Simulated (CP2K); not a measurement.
# CH7BGeO (SMILES B[O][GeH2][CH3]) at IPEA1-xTB, part 2 of 2

CP2K 2026.2. The steps go on from the part before.

## (3) The distorted shape, same level

The input, molecule.xyz:

```xyz
11

B     -0.517208     1.569334     1.206389
O     -0.772308     0.312534     1.832189
Ge     0.634392    -0.659866     1.374989
C      0.584192    -1.264066    -0.454911
H     -1.264100     1.945500    -0.579400
H     -0.015608     2.497434     1.777489
H      1.996492     0.167034     1.561489
H      0.782992    -1.879966     2.314289
H      1.387892    -1.892466    -0.662311
H      0.481592    -0.398266    -1.108911
H     -0.432108    -1.864766    -0.544011
```

The input, qs.inp:

```
&force_eval
 method QUICKSTEP
 &dft
  charge 0
  multiplicity 1
  &qs
   method XTB
   eps_default 1.0E-10
   &xtb
    gfn_type TBLITE
    &tblite
     method IPEA1
    &end tblite
    check_atomic_charges F
   &end xtb
  &end qs
  &poisson
   periodic NONE
   poisson_solver ANALYTIC
  &end poisson
  &scf
   scf_guess ATOMIC
   eps_scf 1.0E-06
   max_scf 150
   added_mos 4
   &diagonalization
    algorithm STANDARD
   &end diagonalization
   &mixing
    method DIRECT_P_MIXING
    alpha 0.4
   &end mixing
   &smear ON
    method FERMI_DIRAC
    electronic_temperature [K] 300
   &end smear
  &end scf
  &print
   &moments
    periodic F
    reference COM
    max_moment 1
   &end moments
   &mo ON
    energies T
    occupation_numbers T
    ndigits 6
    &each
     qs_scf 0
    &end each
    add_last NUMERIC
   &end mo
   &hirshfeld OFF
   &end hirshfeld
  &end print
 &end dft
 &subsys
  &cell
   abc [angstrom] 13.3 14.4 13.4
   periodic NONE
  &end cell
  &topology
   coord_file_name molecule.xyz
   coord_file_format XYZ
   &center_coordinates
   &end center_coordinates
  &end topology
 &end subsys
 &print
  &forces ON
  &end forces
 &end print
&end force_eval

&global
 project qs
 run_type ENERGY_FORCE
 print_level MEDIUM
&end global
```

Command:

```
OMP_NUM_THREADS=1 cp2k.psmp -i qs.inp -o qs.out
```

The program printed:

```text
CP2K| version string:                                       CP2K version 2026.2
 CP2K| Input file name                                                    qs.inp

 GLOBAL| Basis set file name                                           BASIS_SET
 GLOBAL| Potential file name                                           POTENTIAL
 GLOBAL| Coordinate file name                                       molecule.xyz
 GLOBAL| Method name                                                        CP2K
 GLOBAL| Project name                                                         qs
 GLOBAL| Run type                                                   ENERGY_FORCE
 GLOBAL| FFT library                                                       FFTW3
 GLOBAL| Diagonalization library                                       ScaLAPACK
 GLOBAL| Global print level                                               MEDIUM
 GLOBAL| Total number of message passing processes                             1
 GLOBAL| Number of threads for this process                                    1
 GLOBAL| CPU model name           Intel(R) Xeon(R) Platinum 8259CL CPU @ 2.50GHz

 CELL| Volume [angstrom^3]:                                          2566.368000
 CELL| Vector a [angstrom]:      13.300     0.000     0.000   |a| =    13.300000
 CELL| Vector b [angstrom]:       0.000    14.400     0.000   |b| =    14.400000
 CELL| Vector c [angstrom]:       0.000     0.000    13.400   |c| =    13.400000
 CELL| Angle (b,c), alpha [degree]:                                    90.000000
 CELL| Angle (a,c), beta  [degree]:                                    90.000000
 CELL| Angle (a,b), gamma [degree]:                                    90.000000
 CELL| Numerically orthorhombic:                                             YES
 CELL| Periodicity                                                          NONE

 GENERATE|  Preliminary Number of Bonds generated:                             0
 GENERATE|  Achieved consistency in connectivity generation.

                  #####   #####        #     #   #     #       #
                 #     # #     #      #    ##### #     #   # #####  ####
                 #     # #           #       #   ###   #       #   #    #
                 #     #  #####     #        #   #  #  #   #   #   ######
                 #   # #       #   #         #   #   # #   #   #   #
                 #    #  #     #  #          #   #  #  # # #   #    #   #
                  #### #  #####  #           #   ###   ##  #   #     ###

                                   IPEA1-xTB
                                 Version 0.0

 xTB| Parameter file                                             xTB1_parameters
 xTB| Basis expansion STO-NG                                                   6
 xTB| Basis expansion STO-NG for Hydrogen                                      4
 xTB| Repulsive pair potential accuracy                               0.1000E-09
 xTB| Repulsive enhancement factor                                      0.000000
 xTB| Halogen interaction potential                                            T
 xTB| Halogen interaction potential cutoff radius                         20.000
 xTB| Nonbonded interactions                                                   F
 xTB| vdW potential type:                                              DFTD3(BJ)
 xTB| D3 Dispersion: Parameter                                         dftd3.dat
 xTB| Huckel constants ks kp kd                        1.850     2.250     2.000
 xTB| Huckel constants ksp k2sh                                  2.080     2.850
 xTB| Mataga-Nishimoto exponent                                            2.000
 xTB| Repulsion potential exponent                                         1.500
 xTB| Coordination number scaling kcn(s) kcn(p) kc     0.006    -0.003    -0.005
 xTB| Electronegativity scaling                                           -0.007
 xTB| Halogen potential scaling kxr kx2                          1.300     0.440
 xTB| SCC mixer:                                                       AUTO
 xTB| tblite accuracy:                                                 1.000E+00
 xTB| tblite SCC mixer damping:                                            0.400
 xTB| tblite SCC mixer iterations:                                           250
 xTB| tblite SCC mixer memory:                                               250
 xTB| tblite SCC mixer solver:                                         GVD
 xTB| tblite SCC mixer omega0:                                         1.000E-02
 xTB| tblite SCC mixer min weight:                                     1.000E+00
 xTB| tblite SCC mixer max weight:                                     1.000E+05
 xTB| tblite SCC mixer weight factor:                                  1.000E-02

 ATOMIC KIND INFORMATION

  1. Atomic kind: B                                     Number of atoms:       1

     Orbital Basis Set                                                 B _STO-9G

       Number of orbital shell sets:                                           3
       Number of orbital shells:                                               3
       Number of primitive Cartesian functions:                               21
       Number of Cartesian basis functions:                                    5
       Number of spherical basis functions:                                    5
       Norm type:                                                              3

     AE Potential information for                                          Boron
       Gaussian exponent of the core charge distribution:               2.974420
       Electronic configuration (s p d ...):                       2   1   0   0

[... 120 lines left out ...]
 Extrapolation method: initial_guess

 Number of electrons:                                                         24
 Number of occupied orbitals:                                                 12
 Number of molecular orbitals:                                                38

 Number of orbital functions:                                                 38
 Number of independent orbital functions:                                     38

 SCF WAVEFUNCTION OPTIMIZATION

  Step     Update method      Time    Convergence         Total energy    Change
  ------------------------------------------------------------------------------
     1 TBLite/Diag 0.40E+00    0.0     1.54374187       -12.8141573563 -1.28E+01
     2 TBLite/Diag 0.40E+00    0.0     1.67320755       -11.2190157884  1.60E+00
     3 TBLite/Diag 0.40E+00    0.0     0.87396364       -14.2252967073 -3.01E+00
     4 TBLite/Diag 0.40E+00    0.0     0.15148068       -14.5928783115 -3.68E-01
     5 TBLite/Diag 0.40E+00    0.0     0.05840593       -14.6890834966 -9.62E-02
     6 TBLite/Diag 0.40E+00    0.0     0.01208015       -14.7098022300 -2.07E-02
     7 TBLite/Diag 0.40E+00    0.0     0.08521545       -14.8046850401 -9.49E-02
     8 TBLite/Diag 0.40E+00    0.0     0.04355137       -14.8244726017 -1.98E-02
     9 TBLite/Diag 0.40E+00    0.0     0.03566379       -14.8266526221 -2.18E-03
    10 TBLite/Diag 0.40E+00    0.0     0.01111202       -14.8273275389 -6.75E-04
    11 TBLite/Diag 0.40E+00    0.0     0.00185157       -14.8273335409 -6.00E-06
    12 TBLite/Diag 0.40E+00    0.0     0.00080911       -14.8273377778 -4.24E-06
    13 TBLite/Diag 0.40E+00    0.0     0.00011425       -14.8273379024 -1.25E-07
    14 TBLite/Diag 0.40E+00    0.0     0.00005384       -14.8273379191 -1.66E-08
    15 TBLite/Diag 0.40E+00    0.0     0.00001069       -14.8273379190  1.06E-10
    16 TBLite/Diag 0.40E+00    0.0     0.00000514       -14.8273379192 -1.98E-10
    17 TBLite/Diag 0.40E+00    0.0     0.00000190       -14.8273379192 -9.04E-12
    18 TBLite/Diag 0.40E+00    0.0     0.00000047       -14.8273379192 -1.26E-12

  *** SCF run converged in    18 steps ***

  Core Hamiltonian energy:                                    -14.99122044502551
  Repulsive potential energy:                                   0.14387423438786
  Electrostatic energy:                                         0.02339964322482
  Self-consistent dispersion energy:                            0.00000000000000
  Non-self consistent dispersion energy:                       -0.00339135175905
  Correction for halogen bonding:                               0.00000000000000
  Electronic entropic energy:                                  -0.00000000000000
  Fermi energy:                                                -0.33620478369590

  Total energy:                                               -14.82733791917189
  Total energy (extrapolated to T->0):                        -14.82733791917189

 MULLIKEN POPULATION ANALYSIS

  # Atom   Element   Kind        Atomic population                    Net charge
       1     B          1                 2.892311                      0.107689
       2     O          2                 6.197666                     -0.197666
       3     Ge         3                 4.138685                     -0.138685
[... 7 lines of this table left out ...]
      11     H          5                 0.920931                      0.079069
 # Total charge                          24.000000                     -0.000000

 TB_DIPOLE| Dipole type                                             non-periodic
 TB_DIPOLE| Ref. Point [Bohr]      12.48234553      12.35540051      13.74738044
 TB_DIPOLE| Moment [a.u.]           0.42354607      -0.40806200      -0.76661914
 TB_DIPOLE| Moment [Debye]          1.07654662      -1.03719004      -1.94855130
 TB_DIPOLE| Derivative [a.u.]       0.00000000       0.00000000       0.00000000

 MO| EIGENVALUES AND OCCUPATION NUMBERS
 MO|
 MO|  Index      Eigenvalue [a.u.]        Eigenvalue [eV]             Occupation
 MO|      1              -1.021689             -27.801574               2.000000
 MO|      2              -0.788469             -21.455340               2.000000
 MO|      3              -0.698937             -19.019051               2.000000
[... 34 lines of this table left out ...]
 MO|     38              17.181154             467.522982               0.000000
 MO| Sum:                                                              24.000000
 MO| E(Fermi):           -0.336205 a.u.         -9.148597 eV
 MO| Band gap:            0.147958 a.u.          4.026129 eV

 ENERGY| Total FORCE_EVAL ( QS ) energy [hartree]            -14.827337919171887

 FORCES| Atomic forces [hartree/bohr]
 FORCES|   Atom     x               y               z               |f|
 FORCES|      1 -4.56889814E-02 -5.27639167E-02 -1.81324703E-02   7.21131084E-02
 FORCES|      2 -3.85013707E-04  8.73926260E-02 -3.48675722E-02   9.40923318E-02
 FORCES|      3  6.21357220E-02 -9.72381938E-03  1.12238650E-02   6.38856459E-02
[... 8 lines of this table left out ...]
 FORCES| Sum    -1.87350135E-16 -7.63278329E-17  9.75781955E-17
 FORCES| Total atomic force                                       2.24605244E-16

 MEMORY| Estimated peak process memory [MiB]                                 193

 -------------------------------------------------------------------------------
 ----                             MULTIGRID INFO                            ----
 -------------------------------------------------------------------------------
 total grid count     :          8190              cutoff [a.u.]            1.00

 -------------------------------------------------------------------------------
 -                                                                             -
 -                                T I M I N G                                  -
 -                                                                             -
 -------------------------------------------------------------------------------
 SUBROUTINE                       CALLS  ASD         SELF TIME        TOTAL TIME
                                MAXIMUM       AVERAGE  MAXIMUM  AVERAGE  MAXIMUM
 CP2K                                 1  1.0    0.010    0.010    0.187    0.187
 qs_forces                            1  2.0    0.000    0.000    0.152    0.152
 qs_energies                          1  3.0    0.000    0.000    0.135    0.135
 scf_env_do_scf                       1  4.0    0.000    0.000    0.119    0.119
 scf_env_do_scf_inner_loop           18  5.0    0.005    0.005    0.119    0.119
 qs_scf_new_mos                      18  6.0    0.001    0.001    0.103    0.103
 cp_dbcsr_plus_fm_fm_t               20  7.9    0.001    0.001    0.053    0.053
 calculate_dm_sparse                 19  7.0    0.000    0.000    0.051    0.051
 dbcsr_multiply_generic              20  8.9    0.003    0.003    0.037    0.037
 copy_dbcsr_to_fm                    37  7.4    0.001    0.001    0.026    0.026
 dbcsr_complete_redistribute         77  9.2    0.010    0.010    0.024    0.024
 eigensolver                         19  7.0    0.002    0.002    0.022    0.022
 qs_init_subsys                       1  2.0    0.005    0.005    0.019    0.019
 make_m2s                            40  9.9    0.001    0.001    0.019    0.019
 qs_diis_b_step                      17  7.0    0.001    0.001    0.018    0.018
 -------------------------------------------------------------------------------

 -------------------------------------------------------------------------------
```

Wall time 1.7 s (1 thread of Intel Xeon Platinum 8259CL at 2.50GHz (Skylake/Cascade Lake), shared host); peak memory 0.19 GiB.

## (4) Outcome

The summary covers parts 1 to 2.

Level: IPEA1-xTB.

```
                                                         quantity         value
                                        first shape: total energy  -14.93546 Eh
           first shape: dipole moment (from atomic charges alone)        3.07 D
                                         first shape: HOMO energy     -12.73 eV
                                         first shape: LUMO energy      -8.17 eV
                                       first shape: HOMO–LUMO gap       4.56 eV
                            first shape: largest force on an atom    4.631 eV/Å
                                    distorted shape: total energy  -14.82734 Eh
       distorted shape: dipole moment (from atomic charges alone)        2.46 D
                                     distorted shape: HOMO energy     -12.28 eV
                                     distorted shape: LUMO energy      -8.25 eV
                                   distorted shape: HOMO–LUMO gap       4.03 eV
                        distorted shape: largest force on an atom    4.838 eV/Å
energy change with the B1–H5 bond stretched from 1.232 to 1.972 Å      2.942 eV
```

With the B1–H5 bond stretched from 1.232 to 1.972 Å the energy rises by 2.94 eV (284 kJ/mol). The first shape isn't relaxed at this level, so the change isn't measured from a minimum. The largest force (first shape) is 4.63 eV/Å: the shape isn't a stationary point for this species at this level. The dipole (first shape) comes from point charges on the atoms alone, without atomic dipoles, so it is partial. The dipole (distorted shape) comes from point charges on the atoms alone, without atomic dipoles, so it is partial.
